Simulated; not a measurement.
# Sr2Ga: a trial structure relaxed

Aim: relax Sr2Ga from this start, AlB2 type (P6/mmm, No. 191), and see where it ends.

Method: DFT PBE, scalar-relativistic, plane waves, PAW.

1 further run of the same task is left out (it didn't finish).

**1. The system as given**

It takes space group P6/mmm (No. 191, hexagonal). The conventional cell has a = 4.362 Å, b = 4.362 Å, c = 4.709 Å, α = 90.00°, β = 90.00°, γ = 120.00°. Sr (site symmetry -6m2) is surrounded by 3 Sr at 2.52 Å. Around Ga (site symmetry 6/mmm) lie 12 Sr at 3.45 Å.

Coordinates:

```cif
data_structure
_symmetry_space_group_name_H-M 'P 1'
_symmetry_Int_Tables_number 1
_cell_length_a 4.3616
_cell_length_b 4.3616
_cell_length_c 4.7094
_cell_angle_alpha 90.000
_cell_angle_beta 90.000
_cell_angle_gamma 120.000
_cell_volume 77.59
loop_
_atom_site_label
_atom_site_type_symbol
_atom_site_fract_x
_atom_site_fract_y
_atom_site_fract_z
_atom_site_occupancy
Sr1 Sr 0.33333 0.66667 0.50000 1
Sr2 Sr 0.66667 0.33333 0.50000 1
Ga1 Ga 0.00000 0.00000 0.00000 1
```

This is candidate A: AlB2 type (P6/mmm, No. 191).

**2. Probe: one point at the start (candidate A)**

Input file input.yaml:

```yaml
crystal:
  lattice:
    - [4.3616430547, 0.0, 0.0]
    - [-2.1808215273, 3.7772936876, 0.0]
    - [0.0, 0.0, 4.7094152584]
  atoms:
    - { symbol: Sr, position: [0.3333333333, 0.6666666667, 0.5] }
    - { symbol: Sr, position: [0.6666666667, 0.3333333333, 0.5] }
    - { symbol: Ga, position: [0.0, 0.0, 0.0] }
basis:
  ecutwfc: 420
kpoints:
  mp_grid: { grid: [6, 6, 4] }
hamiltonian:
  xc: pbe
scf:
  occupations: { method: gaussian, width: 0.1 }
  lower_state_search: "off"
output:
  forces: true
  stress: true
  eigenvalues: true
```

Started as:

```console
dft run input.yaml --threads 1 --pin off --max-ram 2560MiB --backend cpu --events-out ev --progress --plain --runs-dir out
```

Standard output, cut to the lines that bear on the results:

```text
[...]
SCF converged after 7 iterations
Free energy (F): -10867.407476 eV
[...]
E sigma→0 (E₀):  -10867.403649 eV
Entropy (-TS):   -0.007654 eV (-2.551 meV/atom)
Fermi energy:    9.962570 eV
[...]
--- Forces (eV/Å), atoms counted from 1 ---
  atom   1  Sr    -0.00000000    -0.00000000     0.00000000
  atom   2  Sr     0.00000000     0.00000000    -0.00000000
  atom   3  Ga    -0.00000000    -0.00000000     0.00000000
[...]
--- Stress (GPa, compression-positive) ---
       24.927924       0.000000      -0.000000
        0.000000      24.927924      -0.000000
       -0.000000      -0.000000     -11.220180
  P = ⅓ Tr σ = 12.8786 GPa (128.786 kbar)
--- Band table (eV; the first three rows and the last of 21) ---
  k-point 0: bands = ["-27.3587", "-25.4399", "-10.6509", "-10.6509", "-8.9037", "-7.3360", "-7.0360", "-7.0360", "-4.3213", "-4.3213", "-4.3155", "-4.3155", "-4.3095", "3.3040", "9.5796", "11.1020", "11.4081", "11.4081", "11.5677", "11.5677", "14.2790"]
[...]
```

Wall time 4.4 s (1 thread of Arm Neoverse N1, shared host); peak memory 0.33 GiB.

Read-out: pressure 12.9 GPa, largest force 0.00 eV/Å, gap on this mesh none (metal). With stress or forces this large, a rough relaxation on a coarse mesh goes ahead of the careful one.

**3. Rough relaxation on the coarse mesh (candidate A)**

Edit input.yaml of step 2 so:

```diff
@@ -22 +22,6 @@
   eigenvalues: true
+relax:
+  adjacent_minimum: "off"
+  f_tol: 0.04
+  max_steps: 70
+  cell: { stress_tol: 0.4 }
```

Started as:

```console
dft run input.yaml --threads 1 --pin off --max-ram 2560MiB --backend cpu --events-out ev --progress --plain --runs-dir out
```

Standard output:

```text
Warning: RAYON_NUM_THREADS=1 ignored (pool sized by the plan → 1); use --threads N
Engine: dft, aarch64-unknown-linux-gnu
Pseudopotentials: kind: paw
Pseudopotential: Sr, paw, valence charge 10, recommended cutoff 420 eV (normal), Sr.paw
Pseudopotential: Ga, paw, valence charge 13, recommended cutoff 420 eV (normal), Ga.paw
Functional definition: PBE
  parameter kappa = 0.804
  parameter beta = 0.06672455060314922
  exchange = pbe_x(kappa = kappa, mu = beta*pi^2/3)
  correlation = pbe_c(beta = beta)
Crystal: 3 atoms, lattice volume = 77.589 Å³
Basis set: ecut = 420 eV, 1545 PW (Γ), exchange–correlation on 60×60×64 points (8 copies of the dense FFT grid, shifted against one another)
Bands: 21, of which v1, the nominal top of the filled ones, is band 17 counted from 1 (16 counted from 0)
Symmetry: 24 space group operations
Space group: P6/mmm (ITA 191), of the structure as read, at distance tolerance 4.3e-5 Å
k-points: 21 of 144
Non-local potential: Sr, projectors of the file, l = 0: 3, l = 1: 2, l = 2: 2
Non-local potential: Ga, projectors of the file, l = 0: 2, l = 1: 2, l = 2: 3, l = 3: 1
PAW form: soft (Blöchl's): semilocal exchange-correlation on the pseudo side does not see the compensation charge
PAW one-centre angular grid: Sr, 110 points (default); XC on 64 Gauss nodes
PAW one-centre angular grid: Ga, 590 points (default); XC on 64 Gauss nodes
Initial density: superposition of atomic densities (neutral atoms: chi_scale 0, normalization atom), corrected by the library's trained network
Initial wavefunctions: pseudopotential atomic-orbital guess
Functional: x = pbe(κ = 0.804, μ = 0.2195149727645171), c = pbe(β = 0.06672455060314922)
SCF iter   1: F=—  HF=-10867.424516 eV  |F-HF|=—  |Δ(HF+E_count)|=         —  Δρ=6.62e-3  dr2=5.74e-2  ethr=1.77e-3  ⟨swp⟩=11.2  Hψ=3281  notcnv=0
preconditioner: auto → Resta (q_TF=auto, 2.366 Å⁻¹)  ε∞=3.3  [insulator: Δε(μ)=0.152 eV  Ē_g=14.989 eV  σ=0.100 eV  W_gap=0.61  n_scr=20 (ndim 8)  ℏωp=22.7 eV  f_vac=0.000  D(μ)=1.64/eV (n_scr^D=8)  ε∞_Penn≈3.3]
SCF iter   2: F=—  HF=-10867.411580 eV  |F-HF|=—  |Δ(HF+E_count)|=   1.29e-2  Δρ=3.40e-3  dr2=1.44e-2  ethr=1.74e-4  ⟨swp⟩=1.6  Hψ=654  notcnv=0  defer=1
SCF iter   3: F=—  HF=-10867.407760 eV  |F-HF|=—  |Δ(HF+E_count)|=   3.82e-3  Δρ=5.93e-4  dr2=3.70e-4  ethr=4.36e-5  ⟨swp⟩=2.5  Hψ=733  notcnv=0  defer=1
SCF iter   4: F=—  HF=-10867.407685 eV  |F-HF|=—  |Δ(HF+E_count)|=   7.55e-5  Δρ=3.66e-4  dr2=8.12e-5  ethr=1.12e-6  ⟨swp⟩=2.0  Hψ=683  notcnv=0  defer=1
SCF iter   5: F=—  HF=-10867.407632 eV  |F-HF|=—  |Δ(HF+E_count)|=   5.34e-5  Δρ=1.10e-4  dr2=6.22e-6  ethr=2.46e-7  ⟨swp⟩=2.0  Hψ=611  notcnv=0  defer=2
SCF iter   6: F=—  HF=-10867.407476 eV  |F-HF|=—  |Δ(HF+E_count)|=   1.55e-4  Δρ=1.67e-5  dr2=1.68e-7  ethr=1.88e-8  ⟨swp⟩=2.1  Hψ=768  notcnv=0  defer=2
SCF iter   7: F=-10867.407476 eV  HF=-10867.407476 eV  |F-HF|=3.57e-9  |Δ(HF+E_count)|=   1.08e-7  Δρ=3.12e-6  dr2=6.91e-9  ethr=3.03e-10  ⟨swp⟩=8.1  Hψ=2241  notcnv=0
SCF 1 converged in 7 iterations: F = -10867.407476 eV  dr2 = 6.91e-9
relax step   1: F+E_penalty+E_count = -10867.40747628 eV  Δ(F+E_penalty+E_count) = +0.000e0 eV  max|allowed force component| = 5.551e-16 eV/Å  Δτ_max = 0.0000 Å  P = +12.879 GPa  Ω = 77.589 Å³  (7 SCF iters, dr2 threshold 1.00e-7 eV, accepted)
Crystal: 3 atoms, lattice volume = 82.724 Å³
Basis set: ecut = 420 eV, 1641 PW (Γ), exchange–correlation on 60×60×64 points (8 copies of the dense FFT grid, shifted against one another)
Initial density: handed on by an earlier stage of this run
Initial wavefunctions: those handed on with the density
iter 1 solved again at ethr=8.91e-4 eV; its pass at ethr=3.10e-3 eV (dr2=2.94e-1 eV) is discarded
SCF iter   1: F=—  HF=-10868.642601 eV  |F-HF|=—  |Δ(HF+E_count)|=         —  Δρ=1.02e-2  dr2=2.97e-1  ethr=8.91e-4  ⟨swp⟩=1.0  Hψ=3269  notcnv=0
preconditioner: auto → Kerker (q_TF=auto, 2.341 Å⁻¹)  [metal: Δε(μ)=0.031 eV  Ē_g=15.084 eV  σ=0.100 eV  W_gap=0.17  n_scr=20 (ndim 8)  ℏωp=22.0 eV  f_vac=0.000  D(μ)=2.12/eV (n_scr^D=20)]
SCF iter   2: F=—  HF=-10868.587567 eV  |F-HF|=—  |Δ(HF+E_count)|=   5.50e-2  Δρ=6.39e-3  dr2=1.19e-1  ethr=8.91e-4  ⟨swp⟩=2.0  Hψ=515  notcnv=0
SCF iter   3: F=—  HF=-10868.557482 eV  |F-HF|=—  |Δ(HF+E_count)|=   3.01e-2  Δρ=2.93e-3  dr2=6.02e-3  ethr=3.61e-4  ⟨swp⟩=2.3  Hψ=721  notcnv=0
SCF iter   4: F=—  HF=-10868.551922 eV  |F-HF|=—  |Δ(HF+E_count)|=   5.56e-3  Δρ=1.02e-3  dr2=1.15e-3  ethr=1.83e-5  ⟨swp⟩=3.2  Hψ=1009  notcnv=0
SCF iter   5: F=—  HF=-10868.551728 eV  |F-HF|=—  |Δ(HF+E_count)|=   1.94e-4  Δρ=4.24e-4  dr2=3.85e-4  ethr=3.49e-6  ⟨swp⟩=2.9  Hψ=785  notcnv=0
SCF iter   6: F=—  HF=-10868.551611 eV  |F-HF|=—  |Δ(HF+E_count)|=   1.17e-4  Δρ=1.32e-4  dr2=2.51e-5  ethr=1.17e-6  ⟨swp⟩=2.2  Hψ=561  notcnv=0
SCF iter   7: F=—  HF=-10868.551435 eV  |F-HF|=—  |Δ(HF+E_count)|=   1.76e-4  Δρ=2.76e-5  dr2=1.14e-6  ethr=7.61e-8  ⟨swp⟩=2.0  Hψ=749  notcnv=0
SCF iter   8: F=-10868.551434 eV  HF=-10868.551434 eV  |F-HF|=2.62e-8  |Δ(HF+E_count)|=   5.97e-7  Δρ=6.71e-6  dr2=3.28e-8  ethr=9.09e-10  ⟨swp⟩=9.0  Hψ=2699  notcnv=0
SCF 2 converged in 8 iterations: F = -10868.551434 eV  dr2 = 3.28e-8
relax step   2: F+E_penalty+E_count = -10868.55143437 eV  Δ(F+E_penalty+E_count) = -1.144e0 eV  max|allowed force component| = 2.961e-16 eV/Å  Δτ_max = 0.0000 Å  P = +7.321 GPa  Ω = 82.724 Å³  energy of the carried Pulay correction = -5.025e-4 eV  (8 SCF iters, dr2 threshold 3.00e-7 eV, accepted)
Crystal: 3 atoms, lattice volume = 85.252 Å³
Basis set: ecut = 420 eV, 1665 PW (Γ), exchange–correlation on 60×60×64 points (8 copies of the dense FFT grid, shifted against one another)
iter 1 solved again at ethr=3.57e-4 eV; its pass at ethr=3.10e-3 eV (dr2=1.18e-1 eV) is discarded
SCF iter   1: F=—  HF=-10869.538103 eV  |F-HF|=—  |Δ(HF+E_count)|=         —  Δρ=7.20e-3  dr2=1.20e-1  ethr=3.57e-4  ⟨swp⟩=1.9  Hψ=3394  notcnv=0
preconditioner: auto → Kerker (q_TF=auto, 2.329 Å⁻¹)  [metal: Δε(μ)=0.060 eV  Ē_g=14.953 eV  σ=0.100 eV  W_gap=0.31  n_scr=20 (ndim 8)  ℏωp=21.7 eV  f_vac=0.000  D(μ)=1.04/eV (n_scr^D=2)]
SCF iter   2: F=—  HF=-10869.515692 eV  |F-HF|=—  |Δ(HF+E_count)|=   2.24e-2  Δρ=4.71e-3  dr2=5.32e-2  ethr=3.57e-4  ⟨swp⟩=2.2  Hψ=508  notcnv=0
SCF iter   3: F=—  HF=-10869.501659 eV  |F-HF|=—  |Δ(HF+E_count)|=   1.40e-2  Δρ=1.99e-3  dr2=2.23e-3  ethr=1.61e-4  ⟨swp⟩=2.2  Hψ=756  notcnv=0
SCF iter   4: F=—  HF=-10869.499196 eV  |F-HF|=—  |Δ(HF+E_count)|=   2.46e-3  Δρ=7.56e-4  dr2=6.10e-4  ethr=6.74e-6  ⟨swp⟩=3.0  Hψ=820  notcnv=0
SCF iter   5: F=—  HF=-10869.499114 eV  |F-HF|=—  |Δ(HF+E_count)|=   8.17e-5  Δρ=3.01e-4  dr2=1.83e-4  ethr=1.85e-6  ⟨swp⟩=2.0  Hψ=643  notcnv=0
SCF iter   6: F=—  HF=-10869.498859 eV  |F-HF|=—  |Δ(HF+E_count)|=   2.55e-4  Δρ=7.70e-5  dr2=8.36e-6  ethr=5.54e-7  ⟨swp⟩=2.8  Hψ=765  notcnv=0
SCF iter   7: F=—  HF=-10869.498861 eV  |F-HF|=—  |Δ(HF+E_count)|=   1.79e-6  Δρ=2.78e-5  dr2=1.25e-6  ethr=2.53e-8  ⟨swp⟩=2.2  Hψ=719  notcnv=0
SCF iter   8: F=-10869.498860 eV  HF=-10869.498860 eV  |F-HF|=1.32e-9  |Δ(HF+E_count)|=   5.73e-7  Δρ=6.69e-6  dr2=4.41e-8  ethr=9.09e-10  ⟨swp⟩=9.9  Hψ=3058  notcnv=0
SCF 3 converged in 8 iterations: F = -10869.498860 eV  dr2 = 4.41e-8
relax step   3: F+E_penalty+E_count = -10869.49886001 eV  Δ(F+E_penalty+E_count) = -9.474e-1 eV  max|allowed force component| = 1.634e-16 eV/Å  Δτ_max = 0.0000 Å  P = +4.795 GPa  Ω = 85.252 Å³  energy of the carried Pulay correction = -7.499e-4 eV  (8 SCF iters, dr2 threshold 3.00e-7 eV, accepted)
[... from here on, the SCF cycles and remarks between the steps are left out ...]
relax step   4: F+E_penalty+E_count = -10870.18568229 eV  Δ(F+E_penalty+E_count) = -6.868e-1 eV  max|allowed force component| = 3.855e-17 eV/Å  Δτ_max = 0.0000 Å  P = +3.625 GPa  Ω = 86.212 Å³  energy of the carried Pulay correction = -8.521e-4 eV  (7 SCF iters, dr2 threshold 3.00e-7 eV, accepted)
relax step   5: F+E_penalty+E_count = -10870.63877165 eV  Δ(F+E_penalty+E_count) = -4.531e-1 eV  max|allowed force component| = 2.159e-17 eV/Å  Δτ_max = 0.0000 Å  P = +2.718 GPa  Ω = 86.801 Å³  energy of the carried Pulay correction = -9.212e-4 eV  (7 SCF iters, dr2 threshold 3.00e-7 eV, accepted)
relax step   6: F+E_penalty+E_count = -10870.93812309 eV  Δ(F+E_penalty+E_count) = -2.994e-1 eV  max|allowed force component| = 1.064e-16 eV/Å  Δτ_max = 0.0000 Å  P = +0.980 GPa  Ω = 88.504 Å³  energy of the carried Pulay correction = -1.088e-3 eV  (8 SCF iters, dr2 threshold 3.00e-7 eV, accepted)
relax step   7: F+E_penalty+E_count = -10871.04122021 eV  Δ(F+E_penalty+E_count) = -1.031e-1 eV  max|allowed force component| = 2.220e-16 eV/Å  Δτ_max = 0.0000 Å  P = +0.335 GPa  Ω = 87.613 Å³  energy of the carried Pulay correction = -1.028e-3 eV  (7 SCF iters, dr2 threshold 3.00e-7 eV, accepted)
relax step   8: F+E_penalty+E_count = -10871.04215058 eV  Δ(F+E_penalty+E_count) = -9.304e-4 eV  max|allowed force component| = 7.401e-17 eV/Å  Δτ_max = 0.0000 Å  P = +0.135 GPa  Ω = 88.162 Å³  energy of the carried Pulay correction = -1.074e-3 eV  (6 SCF iters, dr2 threshold 3.00e-7 eV, accepted)
relax step   9: F+E_penalty+E_count = -10871.15160734 eV  Δ(F+E_penalty+E_count) = -1.095e-1 eV  max|allowed force component| = 7.401e-17 eV/Å  Δτ_max = 0.0000 Å  P = +1.851 GPa  Ω = 88.162 Å³  stress off target by 2.66e0 GPa  SCF on the basis re-selected at this cell (its energy is not comparable with the rows above)  (7 SCF iters)
relax step  10: F+E_penalty+E_count = -10871.19406499 eV  Δ(F+E_penalty+E_count) = -4.246e-2 eV  max|allowed force component| = 9.252e-17 eV/Å  Δτ_max = 0.0000 Å  P = +1.107 GPa  Ω = 91.073 Å³  energy of the carried Pulay correction = -2.394e-4 eV  (5 SCF iters, dr2 threshold 3.00e-7 eV, accepted)
relax step  11: F+E_penalty+E_count = -10871.21600511 eV  Δ(F+E_penalty+E_count) = -2.194e-2 eV  max|allowed force component| = 1.712e-16 eV/Å  Δτ_max = 0.0000 Å  P = +0.098 GPa  Ω = 95.683 Å³  energy of the carried Pulay correction = -7.261e-4 eV  (6 SCF iters, dr2 threshold 3.00e-7 eV, accepted)
iter 1 solved again at ethr=9.08e-7 eV; its pass at ethr=3.10e-3 eV (dr2=2.99e-4 eV) is discarded
SCF iter   1: F=—  HF=-10871.214384 eV  |F-HF|=—  |Δ(HF+E_count)|=         —  Δρ=5.57e-4  dr2=6.87e-6  ethr=9.08e-7  ⟨swp⟩=3.0  Hψ=3821  notcnv=0
preconditioner: auto → Kerker (q_TF=auto, 2.285 Å⁻¹)  [metal: Δε(μ)=0.064 eV  Ē_g=14.765 eV  σ=0.100 eV  W_gap=0.34  n_scr=26 (ndim 8)  ℏωp=20.4 eV  f_vac=0.000  D(μ)=4.12/eV (n_scr^D=32)]
SCF iter   2: F=—  HF=-10871.215981 eV  |F-HF|=—  |Δ(HF+E_count)|=   1.60e-3  Δρ=2.83e-4  dr2=2.10e-6  ethr=2.08e-8  ⟨swp⟩=2.0  Hψ=632  notcnv=0
SCF iter   3: F=—  HF=-10871.216516 eV  |F-HF|=—  |Δ(HF+E_count)|=   5.35e-4  Δρ=3.24e-5  dr2=8.00e-8  ethr=6.36e-9  ⟨swp⟩=2.0  Hψ=622  notcnv=0
SCF iter   4: F=—  HF=-10871.216522 eV  |F-HF|=—  |Δ(HF+E_count)|=   6.52e-6  Δρ=4.66e-6  dr2=1.34e-8  ethr=2.42e-10  ⟨swp⟩=2.0  Hψ=634  notcnv=0
SCF iter   5: F=—  HF=-10871.216522 eV  |F-HF|=—  |Δ(HF+E_count)|=   6.64e-8  Δρ=1.15e-6  dr2=2.91e-9  ethr=4.07e-11  ⟨swp⟩=2.0  Hψ=598  notcnv=0
SCF iter   6: F=-10871.216522 eV  HF=-10871.216522 eV  |F-HF|=4.15e-10  |Δ(HF+E_count)|=  2.91e-10  Δρ=4.26e-7  dr2=2.17e-10  ethr=5.82e-12  ⟨swp⟩=5.0  Hψ=1711  notcnv=0
SCF 12 converged in 6 iterations: F = -10871.216522 eV  dr2 = 2.17e-10
relax step  12: F+E_penalty+E_count = -10871.21652244 eV  Δ(F+E_penalty+E_count) = -5.173e-4 eV  max|allowed force component| = 1.712e-16 eV/Å  Δτ_max = 0.0000 Å  P = +0.090 GPa  Ω = 95.683 Å³  stress off target by 1.11e-1 GPa  SCF on the basis re-selected at this cell (its energy is not comparable with the rows above)  (6 SCF iters)
basis re-selected at this cell: Δ(F+E_penalty+E_count) = -5.173e-4 eV, ΔP = -0.008 GPa vs the last step (what re-selecting the basis moved, of the pressure what is left beyond the Pulay correction that the steps carried, after the strain that the cell walked since its last selection, with what the two solves' SCF thresholds leave and, on support functions, any second-order correction that the steps lacked; it is no measure of the basis error at this ecutwfc). This SCF's stress stands 1.11e-1 GPa from its target on what of the cell is left free (relax.cell.stress_tol is 4.00e-1 GPa) and its largest allowed force component is 1.71e-16 eV/Å (relax.f_tol is 4.00e-2 eV/Å): within both
SCF converged after 6 iterations
Free energy (F): -10871.216522 eV
Harris-Foulkes:  -10871.216522 eV  (|F-HF|=4.15e-10)
Internal energy: -10871.195909 eV  (E = F + TS)
E sigma→0 (E₀):  -10871.206216 eV
Entropy (-TS):   -0.020614 eV (-6.871 meV/atom)
Fermi energy:    8.259450 eV
--- Per-component energies (eV) ---
  E_band       = -257.657671
  E_kinetic    = 604.258663
  E_local      = -3409.267604  (includes V_loc(G=0)·N_el)
  E_nonlocal   = 826.680096
  E_hartree    = 1295.326431
  E_xc         = -414.353822
  E_vxc        = -380.250860  (∫ρ·V_xc dr)
  E_paw        = -7376.558438  (= ΣΔE_a)
  E_vpaw       = -489.731064  (= ΣTr[D̂ρ^β])
  E_aug_tail   = -0.000133  (compensation charges beyond the density's cutoff)
  E_ewald      = -2397.281102
  E_smearing   = -0.020614  (= −TS)
  E_closure    = -0.000000  (closes the sum)
  Σ components = -10871.216522   (vs F -10871.216522, Δ=0.00e0)
--- Forces (eV/Å), atoms counted from 1 ---
  atom   1  Sr     0.00000000     0.00000000    -0.00000000
  atom   2  Sr     0.00000000    -0.00000000     0.00000000
  atom   3  Ga     0.00000000     0.00000000     0.00000000
  max |Σ_I F_I| component: 1.85e-17 eV/Å
--- Stress (GPa, compression-positive) ---
        0.078858       0.000000      -0.000000
       -0.000000       0.078858      -0.000000
       -0.000000      -0.000000       0.111461
  P = ⅓ Tr σ = 0.0897 GPa (0.897 kbar)
--- Band table (eV; the first three rows and the last of 21) ---
  k-point 0: bands = ["-28.2151", "-28.0421", "-10.5861", "-10.5861", "-9.8818", "-9.8818", "-9.8181", "-9.6544", "-6.4099", "-6.3396", "-6.3396", "-6.2840", "-6.2840", "1.4112", "7.0817", "7.0817", "7.4963", "9.3080", "9.7912", "9.8927", "9.8927"]
  k-point 1: bands = ["-28.1772", "-28.0069", "-10.5285", "-10.5285", "-10.2454", "-10.0285", "-9.8404", "-9.8404", "-6.3708", "-6.3538", "-6.3538", "-6.2839", "-6.2839", "2.2336", "7.6401", "7.6401", "8.4348", "8.9415", "8.9415", "9.0490", "11.3840"]
  k-point 2: bands = ["-28.1388", "-27.9713", "-10.6381", "-10.4697", "-10.4697", "-10.3777", "-9.7985", "-9.7985", "-6.3679", "-6.3679", "-6.3321", "-6.2840", "-6.2840", "3.8585", "5.7591", "8.0544", "8.0544", "8.6263", "8.6263", "10.2263", "10.2263"]
  k-point 20: bands = ["-28.0559", "-28.0559", "-10.5638", "-10.5082", "-10.5082", "-10.1402", "-10.1402", "-9.6935", "-6.3682", "-6.3682", "-6.3331", "-6.2821", "-6.2821", "3.6345", "6.5427", "7.3314", "7.3314", "9.0522", "9.6629", "9.6629", "10.7051"]
--- Relaxed structure (10 steps of the walk, 10 accepted, 2 SCFs on fresh bases) ---
  F+E_penalty+E_count = -10871.21652244 eV   max|allowed force component| = 1.712e-16 eV/Å   (the final SCF, on the basis selected at the relaxed cell)
  cell:  # Å, volume = 95.6830 Å³
    - [5.687492272177607, -3.7642390890679425e-11, 1.5616083165164994e-29]
    - [-2.8437461360562044, 4.92551279155231, -2.043865870250952e-18]
    - [-4.111322933854663e-33, -2.548230005792553e-18, 3.4155649811435946]
  atoms:
    - { symbol: Sr, position: [0.3333333333333334, 0.6666666666666666, 0.5] }
    - { symbol: Sr, position: [0.6666666666666666, 0.33333333333333326, 0.5] }
    - { symbol: Ga, position: [1.1958977566209529e-34, -5.063295547070193e-35, 0.0] }
```

Run time: 62 s. Hardware: 1 thread of Arm Neoverse N1, shared host; peak memory 0.36 GiB.

Step by step:

| step | energy from step 1 (eV/cell) | largest force component (eV/Å) | pressure (GPa) | volume (Å³) |
| --- | --- | --- | --- | --- |
| 1 | 0.0000 | 0.0000 | 12.88 | 77.59 |
| 2 | -1.1440 | 0.0000 | 7.32 | 82.72 |
| 3 | -2.0914 | 0.0000 | 4.79 | 85.25 |
| 4 | -2.7782 | 0.0000 | 3.63 | 86.21 |
| 5 | -3.2313 | 0.0000 | 2.72 | 86.80 |
| 6 | -3.5306 | 0.0000 | 0.98 | 88.50 |
| 7 | -3.6337 | 0.0000 | 0.33 | 87.61 |
| 8 | -3.6347 | 0.0000 | 0.14 | 88.16 |
| 9 | -3.7441 | 0.0000 | 1.85 | 88.16 |
| 10 | -3.7866 | 0.0000 | 1.11 | 91.07 |
| 11 | -3.8085 | 0.0000 | 0.10 | 95.68 |
| 12 | -3.8090 | 0.0000 | 0.09 | 95.68 |

Step 1 is the start. Steps 9, 12 each repeat the geometry before them on a plane-wave basis chosen anew, so the energy can jump there without any move.

|  | before | after | change |
| --- | --- | --- | --- |
| a (Å) | 4.362 | 5.687 | +30.4 % |
| b (Å) | 4.362 | 5.687 | +30.4 % |
| c (Å) | 4.709 | 3.416 | -27.5 % |
| volume (Å³/atom) | 25.86 | 31.89 | +23.3 % |
| shortest distance (Å) | 2.518 | 3.284 | +30.4 % |
| space group (0.01 Å) | P6/mmm | P6/mmm | same |

Forces and stress were held to the start's 24 operations: a distortion of lower symmetry was not tested.

**4. Rough relaxation on the coarse mesh (candidate A)**

Edit input.yaml of step 3 so:

```diff
@@ -2,5 +2,5 @@
   lattice:
-    - [4.3616430547, 0.0, 0.0]
-    - [-2.1808215273, 3.7772936876, 0.0]
-    - [0.0, 0.0, 4.7094152584]
+    - [5.6874922722, 0.0, 0.0]
+    - [-2.8437461361, 4.9255127915, 0.0]
+    - [0.0, 0.0, 3.4155649811]
   atoms:
@@ -12,3 +12,3 @@
 kpoints:
-  mp_grid: { grid: [6, 6, 4] }
+  mp_grid: { grid: [6, 6, 6] }
 hamiltonian:
```

Started as:

```console
dft run input.yaml --threads 1 --pin off --max-ram 2560MiB --backend cpu --events-out ev --progress --plain --runs-dir out
```

Standard output, cut to the lines that bear on the results:

```text
Warning: RAYON_NUM_THREADS=1 ignored (pool sized by the plan → 1); use --threads N
[...]
Pseudopotentials: kind: paw
Pseudopotential: Sr, paw, valence charge 10, recommended cutoff 420 eV (normal), Sr.paw
Pseudopotential: Ga, paw, valence charge 13, recommended cutoff 420 eV (normal), Ga.paw
Functional definition: PBE
[...]
Crystal: 3 atoms, lattice volume = 95.683 Å³
[...]
  F+E_penalty+E_count = -10871.32766711 eV   max|allowed force component| = 8.327e-17 eV/Å   (the final SCF, on the basis selected at the relaxed cell)
  cell:  # Å, volume = 95.8153 Å³
    - [5.5782624657914965, 3.193167993265685e-34, 0.0]
    - [-2.7891312328957483, 4.830917004352658, 0.0]
    - [0.0, 0.0, 3.5555465405084945]
  atoms:
    - { symbol: Sr, position: [0.33333333333333337, 0.6666666666666667, 0.5] }
    - { symbol: Sr, position: [0.6666666666666666, 0.33333333333333337, 0.5] }
    - { symbol: Ga, position: [-3.8789179429520223e-35, -1.7378269033117994e-35, 0.0] }
```

Run time: 20 s. Hardware: 1 thread of Arm Neoverse N1, shared host; peak memory 0.37 GiB.

Relaxation path:

| step | energy from step 1 (eV/cell) | largest force component (eV/Å) | pressure (GPa) | volume (Å³) |
| --- | --- | --- | --- | --- |
| 1 | 0.0000 | 0.0000 | 0.00 | 95.68 |
| 2 | -0.0632 | 0.0000 | -0.12 | 95.82 |
| 3 | -0.0632 | 0.0000 | -0.12 | 95.82 |

Step 1 is the start. Step 3 repeats the geometry before it on a plane-wave basis chosen anew for that cell, so its energy need not be comparable with the rows above.

|  | before | after | change |
| --- | --- | --- | --- |
| a (Å) | 5.687 | 5.578 | -1.9 % |
| b (Å) | 5.687 | 5.578 | -1.9 % |
| c (Å) | 3.416 | 3.556 | +4.1 % |
| volume (Å³/atom) | 31.89 | 31.94 | +0.1 % |
| shortest distance (Å) | 3.284 | 3.221 | -1.9 % |
| space group (0.01 Å) | P6/mmm | P6/mmm | same |

Forces and stress were held to the start's 24 operations: a distortion of lower symmetry was not tested.

(Continued in part 2 of 3.)
